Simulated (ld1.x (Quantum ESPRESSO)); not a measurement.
# Pseudopotential generation for Pt: TM, LDA (PW92), part 2 of 2

Do these settings give a usable potential? It is generated, then checked for transferability, scattering, ghosts and hardness.

ld1.x (Quantum ESPRESSO) 7.5; LDA (PW92), scalar-relativistic. The steps go on from the part before.

## Step 3: Testing the new file in other configurations

The input, Pt.test.in:

```
 &input
   title='Pt', zed=78., rel=1, dft='PW', iswitch=2,
   config='[Xe] 4f14 5d9 6s1 6p0'
 /
 &test
   file_pseudo='Pt.UPF', nconf=10,
   configts(1)='5p6 5d9 6s1 6p0',
   configts(2)='5p6 5d9 6s0 6p0',
   configts(3)='5p6 5d8 6s0 6p0',
   configts(4)='5p6 5d7 6s0 6p0',
   configts(5)='5p5 5d9 6s1 6p0',
   configts(6)='5p6 5d8 6s1 6p0',
   configts(7)='5p6 5d6 6s0 6p0',
   configts(8)='5p6 5d8 6s2 6p0',
   configts(9)='5p6 5d9 6s1 6p0', lsdts(9)=1,
   configts(10)='5p6 5d9 6s0 6p0', lsdts(10)=1
 /
```

Command:

```
$ ld1.x < Pt.test.in > Pt.test.out
```

Pt.test.out, the pseudopotential blocks, each with the warnings that came before it:

```text
     ---------------------- Testing the pseudopotential ----------------------

     Pt
     scalar relativistic calculation

     atomic number is 78.00   valence charge is 16.00
     dft =PW   lsd =0 sic =0 latt =0  beta=0.20 tr2=1.0E-14
     mesh =1277 r(mesh) =  98.81913 xmin = -7.00 dx = 0.01250

     n l     nl             e AE (Ry)        e PS (Ry)    De AE-PS (Ry)
     2 1     5P   1( 6.00)       -4.13695       -4.13702        0.00007
     3 2     5D   1( 9.00)       -0.46858       -0.46858       -0.00000
     1 0     6S   1( 1.00)       -0.43818       -0.43817       -0.00000
     3 1     6P   1( 0.00)       -0.07033       -0.07170        0.00136

     eps = 8.8E-15  iter = 15

     Etot =  -36806.472162 Ry,  -18403.236081 Ha, -500777.565172 eV
     Etotps =  -280.026113 Ry,    -140.013056 Ha,   -3809.949356 eV

     Ekin =      68.921052 Ry,      34.460526 Ha,     937.718677 eV
     Encl =    -376.161654 Ry,    -188.080827 Ha,   -5117.940027 eV
     Ehrt =     152.616342 Ry,      76.308171 Ha,    2076.451119 eV
     Ecxc =    -127.259931 Ry,     -63.629966 Ha,   -1731.459569 eV
     (Ecc =    -101.859125 Ry,     -50.929563 Ha,   -1385.863998 eV)
     Epseu=       1.858078 Ry,       0.929039 Ha,      25.280444 eV

     ---------------------- End of pseudopotential test ----------------------

     ---------------------- Testing the pseudopotential ----------------------

     Pt
     [...]
     n l     nl             e AE (Ry)        e PS (Ry)    De AE-PS (Ry)
     2 1     5P   1( 6.00)       -4.74985       -4.74742       -0.00243
     3 2     5D   1( 9.00)       -1.07258       -1.07224       -0.00034
     1 0     6S   1( 0.00)       -0.97401       -0.97412        0.00011
     3 1     6P   1( 0.00)       -0.50209       -0.50515        0.00306

     eps = 7.2E-15  iter =  9

     Etot =  -36805.771211 Ry,  -18402.885606 Ha, -500768.028257 eV
     Etotps =  -279.324577 Ry,    -139.662289 Ha,   -3800.404478 eV
     dEtot_ae =       0.700950 Ry
     dEtot_ps =       0.701536 Ry,   Delta E=      -0.000585 Ry

     [...]
     ---------------------- End of pseudopotential test ----------------------

     ---------------------- Testing the pseudopotential ----------------------

     Pt
     [...]
     n l     nl             e AE (Ry)        e PS (Ry)    De AE-PS (Ry)
     2 1     5P   1( 6.00)       -5.67112       -5.66936       -0.00176
     3 2     5D   1( 8.00)       -1.92381       -1.92353       -0.00028
     1 0     6S   1( 0.00)       -1.65605       -1.64690       -0.00914  !
     3 1     6P   1( 0.00)       -1.06928       -1.07470        0.00542  !

     eps = 5.8E-15  iter = 15

     Etot =  -36804.282165 Ry,  -18402.141082 Ha, -500747.768743 eV
     Etotps =  -277.835687 Ry,    -138.917843 Ha,   -3780.147091 eV
     dEtot_ae =       2.189997 Ry
     dEtot_ps =       2.190426 Ry,   Delta E=      -0.000429 Ry

     [...]
     ---------------------- End of pseudopotential test ----------------------

     Warning: n=1, l=0 expected 0 nodes, found 2
     ---------------------- Testing the pseudopotential ----------------------

     Pt
     [...]
     n l     nl             e AE (Ry)        e PS (Ry)    De AE-PS (Ry)
     2 1     5P   1( 6.00)       -6.69951       -6.69976        0.00025
     3 2     5D   1( 7.00)       -2.87115       -2.87170        0.00055
     1 0     6S   1( 0.00)       -2.40826       -2.53181        0.12355  !
     3 1     6P   1( 0.00)       -1.71544       -1.72422        0.00878  !

     eps = 2.5E-15  iter = 15

     Etot =  -36801.892392 Ry,  -18400.946196 Ha, -500715.254227 eV
     Etotps =  -275.445346 Ry,    -137.722673 Ha,   -3747.624855 eV
     dEtot_ae =       4.579770 Ry
     dEtot_ps =       4.580766 Ry,   Delta E=      -0.000996 Ry

     [...]
     ---------------------- End of pseudopotential test ----------------------

     ---------------------- Testing the pseudopotential ----------------------

     Pt
     [...]
     n l     nl             e AE (Ry)        e PS (Ry)    De AE-PS (Ry)
     2 1     5P   1( 5.00)       -5.07996       -5.10505        0.02509  !
     3 2     5D   1( 9.00)       -1.29827       -1.31136        0.01309  !
     1 0     6S   1( 1.00)       -1.06728       -1.05824       -0.00903  !
     3 1     6P   1( 0.00)       -0.55712       -0.56482        0.00770  !

     eps = 2.8E-15  iter = 16

     Etot =  -36801.882947 Ry,  -18400.941474 Ha, -500715.125727 eV
     Etotps =  -275.417248 Ry,    -137.708624 Ha,   -3747.242558 eV
     dEtot_ae =       4.589215 Ry
     dEtot_ps =       4.608865 Ry,   Delta E=      -0.019650 Ry

     [...]
     ---------------------- End of pseudopotential test ----------------------

     ---------------------- Testing the pseudopotential ----------------------

     Pt
     [...]
     n l     nl             e AE (Ry)        e PS (Ry)    De AE-PS (Ry)
     2 1     5P   1( 6.00)       -4.96030       -4.97632        0.01602  !
     3 2     5D   1( 8.00)       -1.23189       -1.24145        0.00956  !
     1 0     6S   1( 1.00)       -1.05291       -1.05067       -0.00223
     3 1     6P   1( 0.00)       -0.55247       -0.55833        0.00586  !

     eps = 1.3E-15  iter = 13

     Etot =  -36805.633085 Ry,  -18402.816543 Ha, -500766.148954 eV
     Etotps =  -279.181833 Ry,    -139.590917 Ha,   -3798.462352 eV
     dEtot_ae =       0.839076 Ry
     dEtot_ps =       0.844279 Ry,   Delta E=      -0.005203 Ry

     [...]
     ---------------------- End of pseudopotential test ----------------------

     ---------------------- Testing the pseudopotential ----------------------

     Pt
     [...]
     n l     nl             e AE (Ry)        e PS (Ry)    De AE-PS (Ry)
     2 1     5P   1( 6.00)       -7.81438       -7.81840        0.00403
     3 2     5D   1( 6.00)       -3.89773       -3.90027        0.00254
     1 0     6S   1( 0.00)       -3.21914       -3.21914        0.00000
     3 1     6P   1( 0.00)       -2.42617       -2.43977        0.01359  !

     eps = 7.7E-15  iter = 18

     Etot =  -36798.514933 Ry,  -18399.257466 Ha, -500669.301557 eV
     Etotps =  -272.065547 Ry,    -136.032773 Ha,   -3701.640338 eV
     dEtot_ae =       7.957229 Ry
     dEtot_ps =       7.960566 Ry,   Delta E=      -0.003337 Ry

     [...]
     ---------------------- End of pseudopotential test ----------------------

     ---------------------- Testing the pseudopotential ----------------------

     Pt
     [...]
     n l     nl             e AE (Ry)        e PS (Ry)    De AE-PS (Ry)
     2 1     5P   1( 6.00)       -4.32381       -4.34837        0.02455  !
     3 2     5D   1( 8.00)       -0.60667       -0.61995        0.01328  !
     1 0     6S   1( 2.00)       -0.49797       -0.49836        0.00039
     3 1     6P   1( 0.00)       -0.09519       -0.09891        0.00372

     eps = 9.0E-15  iter = 17

     Etot =  -36806.403314 Ry,  -18403.201657 Ha, -500776.628452 eV
     Etotps =  -279.951664 Ry,    -139.975832 Ha,   -3808.936434 eV
     dEtot_ae =       0.068848 Ry
     dEtot_ps =       0.074448 Ry,   Delta E=      -0.005601 Ry

     [...]
     ---------------------- End of pseudopotential test ----------------------

     ---------------------- Testing the pseudopotential ----------------------

     Pt
     [...]
     n l     nl             e AE (Ry)        e PS (Ry)    De AE-PS (Ry)
     2 1     5P   1( 3.00)       -4.15283       -4.14994       -0.00289
     3 2     5D   1( 5.00)       -0.49253       -0.49105       -0.00148
     1 0     6S   1( 1.00)       -0.46415       -0.46362       -0.00053
     3 1     6P   1( 0.00)       -0.08484       -0.08598        0.00114
     2 1     5P   2( 3.00)       -4.11221       -4.10778       -0.00443
     3 2     5D   2( 4.00)       -0.43498       -0.43251       -0.00248
     1 0     6S   2( 0.00)       -0.40234       -0.40171       -0.00063
     3 1     6P   2( 0.00)       -0.04968       -0.05086        0.00118

     eps = 4.9E-15  iter = 18

     Etot =  -36806.501838 Ry,  -18403.250919 Ha, -500777.968941 eV
     Etotps =  -280.056107 Ry,    -140.028053 Ha,   -3810.357446 eV
     dEtot_ae =      -0.029676 Ry
     dEtot_ps =      -0.029994 Ry,   Delta E=       0.000318 Ry

     [...]
     ---------------------- End of pseudopotential test ----------------------

     ---------------------- Testing the pseudopotential ----------------------

     Pt
     [...]
     n l     nl             e AE (Ry)        e PS (Ry)    De AE-PS (Ry)
     2 1     5P   1( 3.00)       -4.76768       -4.76564       -0.00204
     3 2     5D   1( 5.00)       -1.09151       -1.09132       -0.00019
     1 0     6S   1( 0.00)       -0.98527       -0.98579        0.00052
     3 1     6P   1( 0.00)       -0.50803       -0.51116        0.00313
     2 1     5P   2( 3.00)       -4.73002       -4.72717       -0.00285
     3 2     5D   2( 4.00)       -1.05182       -1.05131       -0.00051
     1 0     6S   2( 0.00)       -0.96170       -0.96140       -0.00029
     3 1     6P   2( 0.00)       -0.49558       -0.49856        0.00298

     eps = 5.0E-15  iter = 14

     Etot =  -36805.781130 Ry,  -18402.890565 Ha, -500768.163209 eV
     Etotps =  -279.334572 Ry,    -139.667286 Ha,   -3800.540471 eV
     dEtot_ae =       0.691031 Ry
     dEtot_ps =       0.691540 Ry,   Delta E=      -0.000509 Ry

     [...]
     ---------------------- End of pseudopotential test ----------------------
```

The tests as a table, with energies relative to 5p6 5d9 6s1 6p0. Spin-polarised rows fill open shells by Hund's rule and count from the unpolarised reference. A star marks tests that logged a warning.

| valence configuration | charge | ΔE all-electron (eV) | error AE − PS (meV) |
| --- | --- | --- | --- |
| 5p6 5d9 6s0 6p0 | +1 | 9.537 | -8.0 |
| 5p6 5d8 6s0 6p0 | +2 | 29.796 | -5.8 |
| 5p6 5d7 6s0 6p0 * | +3 | 62.311 | -14 |
| 5p5 5d9 6s1 6p0 | +1 | 62.439 | -267 |
| 5p6 5d8 6s1 6p0 | +1 | 11.416 | -71 |
| 5p6 5d6 6s0 6p0 | +4 | 108.264 | -45 |
| 5p6 5d8 6s2 6p0 | 0 | 0.937 | -76 |
| 5p6 5d9 6s1 6p0 (spin-polarised) | 0 | -0.404 | +4.3 |
| 5p6 5d9 6s0 6p0 (spin-polarised) | +1 | 9.402 | -6.9 |

## Step 4: Scattering by logarithmic derivatives

Taken from the files of the generation run. The phase is arctan(r·u′/u) with u = r·R, unwrapped, with energies in Ry. A pole is an energy at which the radial function vanishes at the test radius. The pseudo phase is shifted by a multiple of π to meet the all-electron one at the reference energy. Levels narrower than the energy grid can be missing from the poles. The last column is the largest difference on the grid between −1 and +1 Ry.

| channel | radius (bohr) | reference (Ry) | poles AE | poles PS | window around the reference with phases within 0.05 rad (Ry) | largest difference near zero (rad) |
| --- | --- | --- | --- | --- | --- | --- |
| s | 1.94 | -0.44 | none | -0.61 | -0.6 to 0.1 | 3.103 |
| p | 1.94 | -4.14 | -3.67 | -3.67 | below 2.0 | 0.011 |
| d | 1.94 | -0.47 | 1.13 | 1.13 | the whole range | 0.000 |

Phases (rad) along the scan:

| E (Ry) | s AE | s PS | p AE | p PS |
| --- | --- | --- | --- | --- |
| -6.00 | 1.381 | 4.467 | 1.262 | 1.262 |
| -5.48 | 1.360 | 4.454 | 1.194 | 1.193 |
| -4.96 | 1.339 | 4.438 | 1.003 | 1.002 |
| -4.44 | 1.318 | 4.419 | -0.391 | -0.393 |
| -3.92 | 1.295 | 4.396 | -1.469 | -1.469 |
| -3.40 | 1.267 | 4.369 | -1.633 | -1.634 |
| -2.88 | 1.233 | 4.335 | -1.703 | -1.703 |
| -2.36 | 1.190 | 4.291 | -1.747 | -1.748 |
| -1.84 | 1.132 | 4.233 | -1.784 | -1.785 |
| -1.32 | 1.050 | 4.152 | -1.820 | -1.821 |
| -0.80 | 0.925 | 4.027 | -1.858 | -1.861 |
| -0.28 | 0.718 | 0.725 | -1.903 | -1.907 |
| 0.24 | 0.361 | 0.440 | -1.960 | -1.967 |
| 0.76 | -0.175 | 0.024 | -2.038 | -2.049 |
| 1.28 | -0.677 | -0.436 | -2.151 | -2.171 |
| 1.80 | -0.991 | -0.790 | -2.332 | -2.372 |
| 2.32 | -1.173 | -1.018 | -2.641 | -2.721 |
| 2.84 | -1.285 | -1.163 | -3.135 | -3.262 |
| 3.36 | -1.361 | -1.261 | -3.671 | -3.784 |
| 3.88 | -1.415 | -1.330 | -4.035 | -4.111 |
| 4.40 | -1.457 | -1.382 | -4.246 | -4.298 |
| 4.92 | -1.490 | -1.423 | -4.375 | -4.413 |

## Step 5: Plane-wave convergence, by spherical Bessel functions

A separate test, outside the generator: the pseudo-atom's Hamiltonian at the reference potential is diagonalised in spherical Bessel functions j_l(qr) that vanish at 20 bohr, with q² up to the cutoff.

All-electron valence levels (Ry): 6s -0.4382, 5d -0.4686, 5p -4.1369, 6p -0.0703. The lowest levels of each channel (Ry) by cutoff; the last column sums, over occupied levels, occupation times the distance from the level at 400 Ry. A positive value at high cutoff is not a bound level.

| cutoff (Ry) | s #1 | s #2 | d #1 | p #1 | p #2 | f #1 | Σ f·Δε (mRy) |
| --- | --- | --- | --- | --- | --- | --- | --- |
| 8 | -0.4219 | 0.0144 | 0.0301 | -2.8202 | -0.0206 | 0.1151 | 12405.1 |
| 18 | -0.4320 | -0.2296 | -0.3207 | -3.9431 | -0.0630 | 0.1151 | 2500.4 |
| 30 | -0.4408 | -0.3132 | -0.4527 | -3.9825 | -0.0661 | 0.1151 | 1071.9 |
| 50 | -0.6021 | -0.4376 | -0.4679 | -4.0978 | -0.0698 | 0.1151 | 241.4 |
| 70 | -0.6080 | -0.4379 | -0.4684 | -4.1305 | -0.0714 | 0.1151 | 40.4 |
| 110 | -0.6174 | -0.4381 | -0.4686 | -4.1344 | -0.0716 | 0.1151 | 15.6 |
| 120 | -0.6177 | -0.4381 | -0.4686 | -4.1356 | -0.0716 | 0.1151 | 8.1 |
| 160 | -0.6182 | -0.4382 | -0.4686 | -4.1368 | -0.0717 | 0.1151 | 1.1 |
| 200 | -0.6186 | -0.4382 | -0.4686 | -4.1369 | -0.0717 | 0.1151 | 0.5 |
| 260 | -0.6187 | -0.4382 | -0.4686 | -4.1370 | -0.0717 | 0.1151 | 0.1 |
| 400 | -0.6187 | -0.4382 | -0.4686 | -4.1370 | -0.0717 | 0.1151 | 0.0 |

The sum stays within 10 mRy from 120 Ry and within 1 mRy from 200 Ry. The sum leaves out empty levels, which can need more. Ghost test: ghost state, bound below the all-electron valence or empty levels of the same l: s at -8.4 eV.

## Step 6: What came out

The summary covers parts 1 to 2.

```
                                                quantity                          value
               cutoffs for 10 and 1 mRy, occupied levels              120 Ry and 200 Ry
                                            bound ghosts                  s at -8.42 eV
         largest test error (AE − PS), unpolarised tests  -267 meV, for 5p5 5d9 6s1 6p0
largest phase difference near zero energy, channels read                      3.103 rad
```

In words: It has a bound ghost (s), a state that the atom doesn't have, and that rules the file out. By total energies transferability is poor: the largest error is 267 meV on 62.4 eV, for 5p5 5d9 6s1 6p0. That test lies far up in energy; among those under 40 eV, nearer to bonding, the largest error is 76 meV. By its cutoff, 120 Ry for the looser tolerance, it is hard. The slowest occupied level is 5p: taken alone it needs 140 Ry to come within 1 mRy, against 45 Ry for 6s. Of the channels read, s scatters worst near zero energy, by up to 3.10 rad. A step near π is an extra or missing state, not a misfit of shape. The pseudo curves have a pole with no partner nearby in the atom's: s at -0.61 Ry. All of this concerns the isolated atom, not yet a solid.

Timing: the run behind this needed 2.1 s on one thread (processor not recorded).
